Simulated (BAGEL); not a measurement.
**BF3H3N (SMILES [NH3+][B-](F)(F)F): B3LYP/6-31G(d) (density fitting with qzvpp-jkfit, spherical functions)**

Aim: the energy change on altering one bond length of BF3H3N at B3LYP/6-31G* (density fitting with qzvpp-jkfit, spherical functions), from 2 runs. 

The calculation is run with BAGEL 1.2.2.

### Step 1. The structure to begin with

BF3H3N: 8 atoms, total charge 0, spin state singlet. As SMILES, `[NH3+][B-](F)(F)F`. The coordinates come from a PBE0-D4/def2-TZVP relaxation.

Bond lengths: N1–B2 1.674 Å, B2–F3 1.368 Å, B2–F4 1.368 Å, B2–F5 1.368 Å, N1–H6 1.015 Å, N1–H7 1.015 Å, N1–H8 1.015 Å. Some angles: N1–B2–F3 104.1°, N1–B2–F4 104.1°, N1–B2–F5 104.1°, F3–B2–F4 114.2°, F3–B2–F5 114.2°, F4–B2–F5 114.2°, B2–N1–H6 110.1°, B2–N1–H7 110.1°, B2–N1–H8 110.1°, H6–N1–H7 108.9°.

### Step 2. The energy at B3LYP/6-31G(d) (density fitting with qzvpp-jkfit, spherical functions)

Contents of dft.json:

```json
{ "bagel": [

{
  "title": "molecule",
  "basis": "6-31gs.json",
  "df_basis": "qzvpp-jkfit",
  "angstrom": true,
  "geometry": [
    { "atom": "N", "xyz": [      -0.501800,      -0.052400,       0.645700 ] },
    { "atom": "B", "xyz": [       0.531500,       0.038700,      -0.668100 ] },
    { "atom": "F", "xyz": [       1.521100,      -0.860400,      -0.378100 ] },
    { "atom": "F", "xyz": [      -0.251400,      -0.312100,      -1.733900 ] },
    { "atom": "F", "xyz": [       0.943600,       1.343300,      -0.679400 ] },
    { "atom": "H", "xyz": [      -1.280300,       0.587300,       0.522000 ] },
    { "atom": "H", "xyz": [      -0.006300,       0.194600,       1.496700 ] },
    { "atom": "H", "xyz": [      -0.864300,      -0.996100,       0.739300 ] }
  ]
},

{ "title": "ks", "xc_func": "b3lyp" },

{ "title": "print", "file": "orbitals.molden", "orbitals": true }

]}
```

The basis set 6-31G* is read from a file made from the Basis Set Exchange's data (not shown).

Run with:

```bash
$ BAGEL_NUM_THREADS=1 BAGEL dft.json > dft.out
```

What it wrote:

```text
* using 1 threads per process

  ===============================================================
  ===============================================================

  *** Geometry ***

  { "atom" : "N", "xyz" : [     -0.948265,     -0.099022,      1.220196 ] },
  { "atom" : "B", "xyz" : [      1.004389,      0.073132,     -1.262526 ] },
  { "atom" : "F", "xyz" : [      2.874462,     -1.625920,     -0.714505 ] },
  { "atom" : "F", "xyz" : [     -0.475077,     -0.589784,     -3.276596 ] },
  { "atom" : "F", "xyz" : [      1.783146,      2.538469,     -1.283880 ] },
  { "atom" : "H", "xyz" : [     -2.419416,      1.109836,      0.986437 ] },
  { "atom" : "H", "xyz" : [     -0.011905,      0.367741,      2.828353 ] },
  { "atom" : "H", "xyz" : [     -1.633290,     -1.882356,      1.397075 ] },

  Number of auxiliary basis functions:      437

  Since a DF basis is specified, we compute 2- and 3-index integrals:
    o Being stored without compression. Storage requirement is 0.020 GB

  Number of basis functions:       76
  Number of electrons      :       42

    * METHOD: MOLECULE                             0.17

  *** Kohn-Sham DFT ***

    * Removing 15662 points whose weight is below 1.00e-10
    * Grid points: 103586

  === Nuclear Repulsion ===
   191.4391230846

       - DIIS with orbital gradients will be used.

  === KS iteration (b3lyp / 6-31gs.json) ===
      0       -338.58659354          0.17221805           0.30
      1       -224.51255234          0.21291215           0.29
      2       -335.90909545          0.15891195           0.29
      3       -373.44509867          0.11096098           0.29
      4       -380.68153654          0.03479663           0.29
      5       -380.92888761          0.02344366           0.29
      6       -381.11955079          0.00548205           0.29
      7       -381.12537165          0.00387813           0.29
      8       -381.13100720          0.00095151           0.30
      9       -381.13126399          0.00028611           0.30
     10       -381.13128791          0.00001994           0.30
     11       -381.13128807          0.00000526           0.29
     12       -381.13128807          0.00000284           0.29
     13       -381.13128808          0.00000086           0.29
     14       -381.13128808          0.00000028           0.30
     15       -381.13128808          0.00000005           0.29
     16       -381.13128808          0.00000002           0.30
     17       -381.13128808          0.00000001           0.29
    * SCF iteration converged.

    * Permanent dipole moment:
           (    1.486482,     0.131245,    -1.890385) a.u.

    * METHOD: KS                                   5.73

    * METHOD: PRINT                                0.01

  ===============================================================
```

Run time: 6.3 s. Hardware: 1 thread of Arm Neoverse V2, shared host; peak memory 0.38 GiB.

### Step 3. The distorted shape, same level

Contents of input.json:

```json
{ "bagel": [

{
  "title": "molecule",
  "basis": "6-31gs.json",
  "df_basis": "qzvpp-jkfit",
  "angstrom": true,
  "geometry": [
    { "atom": "N", "xyz": [   -0.898177,   -0.249988,   -0.035060 ] },
    { "atom": "B", "xyz": [    0.135123,   -0.158888,   -1.348860 ] },
    { "atom": "F", "xyz": [    1.124723,   -1.057988,   -1.058860 ] },
    { "atom": "F", "xyz": [   -0.647777,   -0.509688,   -2.414660 ] },
    { "atom": "F", "xyz": [    0.547223,    1.145712,   -1.360160 ] },
    { "atom": "H", "xyz": [   -1.676677,    0.389712,   -0.158760 ] },
    { "atom": "H", "xyz": [   -0.006300,    0.194600,    1.496700 ] },
    { "atom": "H", "xyz": [   -1.260677,   -1.193688,    0.058540 ] }
  ]
},
{ "title": "ks", "xc_func": "b3lyp" },
{ "title": "print", "file": "orbitals.molden", "orbitals": true }

]}
```

The basis set 6-31G* is read from a file made from the Basis Set Exchange's data (not shown).

Run with:

```bash
$ BAGEL_NUM_THREADS=1 BAGEL input.json > input.out
```

What it wrote:

```text
* using 1 threads per process

  ===============================================================
  ===============================================================

  *** Geometry ***

  { "atom" : "N", "xyz" : [     -1.697309,     -0.472409,     -0.066254 ] },
  { "atom" : "B", "xyz" : [      0.255345,     -0.300255,     -2.548976 ] },
  { "atom" : "F", "xyz" : [      2.125418,     -1.999308,     -2.000955 ] },
  { "atom" : "F", "xyz" : [     -1.224121,     -0.963171,     -4.563046 ] },
  { "atom" : "F", "xyz" : [      1.034102,      2.165082,     -2.570330 ] },
  { "atom" : "H", "xyz" : [     -3.168460,      0.736449,     -0.300013 ] },
  { "atom" : "H", "xyz" : [     -0.011905,      0.367741,      2.828353 ] },
  { "atom" : "H", "xyz" : [     -2.382334,     -2.255743,      0.110625 ] },

  Number of auxiliary basis functions:      437

  Since a DF basis is specified, we compute 2- and 3-index integrals:
    o Being stored without compression. Storage requirement is 0.020 GB

  Number of basis functions:       76
  Number of electrons      :       42

    * METHOD: MOLECULE                             0.17

  *** Kohn-Sham DFT ***

    * Removing 14772 points whose weight is below 1.00e-10
    * Grid points: 104476

  === Nuclear Repulsion ===
   188.5942617645

       - DIIS with orbital gradients will be used.

  === KS iteration (b3lyp / 6-31gs.json) ===
      0       -338.66759390          0.16460128           0.31
      1       -225.32518289          0.20007889           0.30
      2       -337.05831371          0.15837191           0.29
      3       -366.48348258          0.12094020           0.28
      4       -376.84784754          0.08465465           0.28
      5       -379.48746122          0.06017813           0.29
      6       -380.51074335          0.03011648           0.29
      7       -380.41164845          0.03212667           0.29
      8       -380.92574454          0.01224180           0.30
      9       -380.99100530          0.00244297           0.30
     10       -380.99340718          0.00101344           0.30
     11       -380.99371542          0.00035344           0.30
     12       -380.99375148          0.00020996           0.30
     13       -380.99376790          0.00002780           0.30
     14       -380.99376805          0.00002072           0.30
     15       -380.99376823          0.00000353           0.30
     16       -380.99376823          0.00000231           0.29
     17       -380.99376823          0.00000068           0.29
     18       -380.99376823          0.00000028           0.29
     19       -380.99376823          0.00000011           0.29
     20       -380.99376823          0.00000008           0.29
     21       -380.99376823          0.00000002           0.28
     22       -380.99376823          0.00000002           0.28
     23       -380.99376823          0.00000000           0.29
    * SCF iteration converged.

    * Permanent dipole moment:
           (    1.393003,     0.095086,    -1.974639) a.u.

    * METHOD: KS                                   7.44

    * METHOD: PRINT                                0.01

  ===============================================================
```

Run time: 7.8 s. Hardware: 1 thread of Arm Neoverse V2, shared host; peak memory 0.38 GiB.

### Step 4. What came out

Level: B3LYP/6-31G* (density fitting with qzvpp-jkfit, spherical functions).

| quantity | value |
| --- | --- |
| first shape: total energy | -381.13129 Eh |
| first shape: dipole moment | 6.12 D |
| first shape: HOMO energy | -9.06 eV |
| first shape: LUMO energy | 0.67 eV |
| first shape: HOMO–LUMO gap | 9.73 eV |
| distorted shape: total energy | -380.99377 Eh |
| distorted shape: dipole moment | 6.15 D |
| distorted shape: HOMO energy | -9.01 eV |
| distorted shape: LUMO energy | -4.66 eV |
| distorted shape: HOMO–LUMO gap | 4.35 eV |
| energy change with the N1–H7 bond stretched from 1.015 to 1.827 Å | 3.742 eV |

**Reading.** One bond (distorted shape) is far stretched, which a spin-restricted single reference describes badly; a broken-symmetry solution may lie lower. With the N1–H7 bond stretched from 1.015 to 1.827 Å the energy rises by 3.74 eV (361 kJ/mol). The first shape isn't relaxed at this level, so the change isn't measured from a minimum. A restricted reference can't describe the breaking bond well at this length.
